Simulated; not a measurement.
# EuCd2Sb2 (P-3m1): equation of state

Program: an electronic-structure code. Level of theory: DFT PBE+U (U_eff = 6 eV on Eu 4f), scalar-relativistic, plane waves, PAW. These are calculated values, not measurements.

These runs use a low cutoff (300 eV) and a coarse mesh on purpose, to show what cheap settings give: their numbers aren't properties of the material.

## (1) The starting structure

The structure is trigonal, space group P-3m1 (No. 164). The conventional cell has a = 4.813 Å, b = 4.813 Å, c = 7.684 Å, α = 90.00°, β = 90.00°, γ = 120.00°. Around Eu (site symmetry -3m) lie 6 Sb at 3.35 Å. Around Cd (site symmetry 3m) lie 4 Sb at 2.93 to 3.00 Å. Sb (site symmetry 3m) has 4 Cd at 2.93 to 3.00 Å and 3 Eu at 3.35 Å as nearest neighbours.

As a file:

```cif
data_structure
_symmetry_space_group_name_H-M 'P 1'
_symmetry_Int_Tables_number 1
_cell_length_a 4.8132
_cell_length_b 4.8132
_cell_length_c 15.3680
_cell_angle_alpha 90.000
_cell_angle_beta 90.000
_cell_angle_gamma 120.000
_cell_volume 308.33
loop_
_atom_site_label
_atom_site_type_symbol
_atom_site_fract_x
_atom_site_fract_y
_atom_site_fract_z
_atom_site_occupancy
Eu1 Eu 0.00000 0.00000 0.00000 1
Cd1 Cd 0.66667 0.33333 0.18243 1
Cd2 Cd 0.33333 0.66667 0.31757 1
Sb1 Sb 0.66667 0.33333 0.37782 1
Sb2 Sb 0.33333 0.66667 0.12218 1
Eu2 Eu 0.00000 0.00000 0.50000 1
Cd3 Cd 0.66667 0.33333 0.68243 1
Cd4 Cd 0.33333 0.66667 0.81757 1
Sb3 Sb 0.66667 0.33333 0.87782 1
Sb4 Sb 0.33333 0.66667 0.62218 1
```

An earlier run at PBE+U (U_eff = 6 eV on Eu 4f) left this cell at 30.833 Å³/atom and 0.02 GPa (4×4×1 mesh). The large moments point both ways and cancel.

Volume factors to run: 0.980, 1.020, 0.960, 1.040.

## (2) Volume × 0.980

input.yaml

```yaml
crystal:
  lattice:
    - [4.7808743082, 0.0, 0.0]
    - [-2.3904371541, 4.1403586032, 0.0]
    - [0.0, 0.0, 15.2648287646]
  atoms:
    - { symbol: Eu, position: [0.0, 0.0, 0.0], spin: 7.65 }
    - { symbol: Cd, position: [0.6666666667, 0.3333333333, 0.1824341362] }
    - { symbol: Cd, position: [0.3333333333, 0.6666666667, 0.3175658638] }
    - { symbol: Sb, position: [0.6666666667, 0.3333333333, 0.3778181028] }
    - { symbol: Sb, position: [0.3333333333, 0.6666666667, 0.1221818972] }
    - { symbol: Eu, position: [0.0, 0.0, 0.5], spin: -7.65 }
    - { symbol: Cd, position: [0.6666666667, 0.3333333333, 0.6824341362] }
    - { symbol: Cd, position: [0.3333333333, 0.6666666667, 0.8175658638] }
    - { symbol: Sb, position: [0.6666666667, 0.3333333333, 0.8778181028] }
    - { symbol: Sb, position: [0.3333333333, 0.6666666667, 0.6221818972] }
basis:
  ecutwfc: 300
  ecutrho_ratio: 4
kpoints:
  mp_grid: { grid: [4, 4, 1] }
hamiltonian:
  xc: pbe
  hubbard:
    sites:
      - { species: Eu, l: f, u_eff: 6.0, starting_ns: start.occupation_matrices }
    ns_hold: { iters: 6 }
scf:
  occupations: { method: gaussian, width: 0.05 }
  lower_state_search: "off"
output:
  forces: true
  stress: true
  eigenvalues: true
  populations: true
magnetization:
  spin_polarized: true
relax:
  f_tol: 0.01
  max_steps: 40
  cell: { stress_tol: 0.1, fix: [volume] }
```

The open shells start from the occupation matrices of the run at the neighbouring geometry (file start.occupation_matrices).

Launch:

```bash
$ dft run input.yaml --threads 4 --pin off --max-ram 10240MiB --backend cpu --events-out ev --progress --plain --runs-dir out
```

Q: Estimate wall time and peak memory on 4 threads of Arm Neoverse V1, shared host.

About 13 s, with a peak of 0.8 GiB.
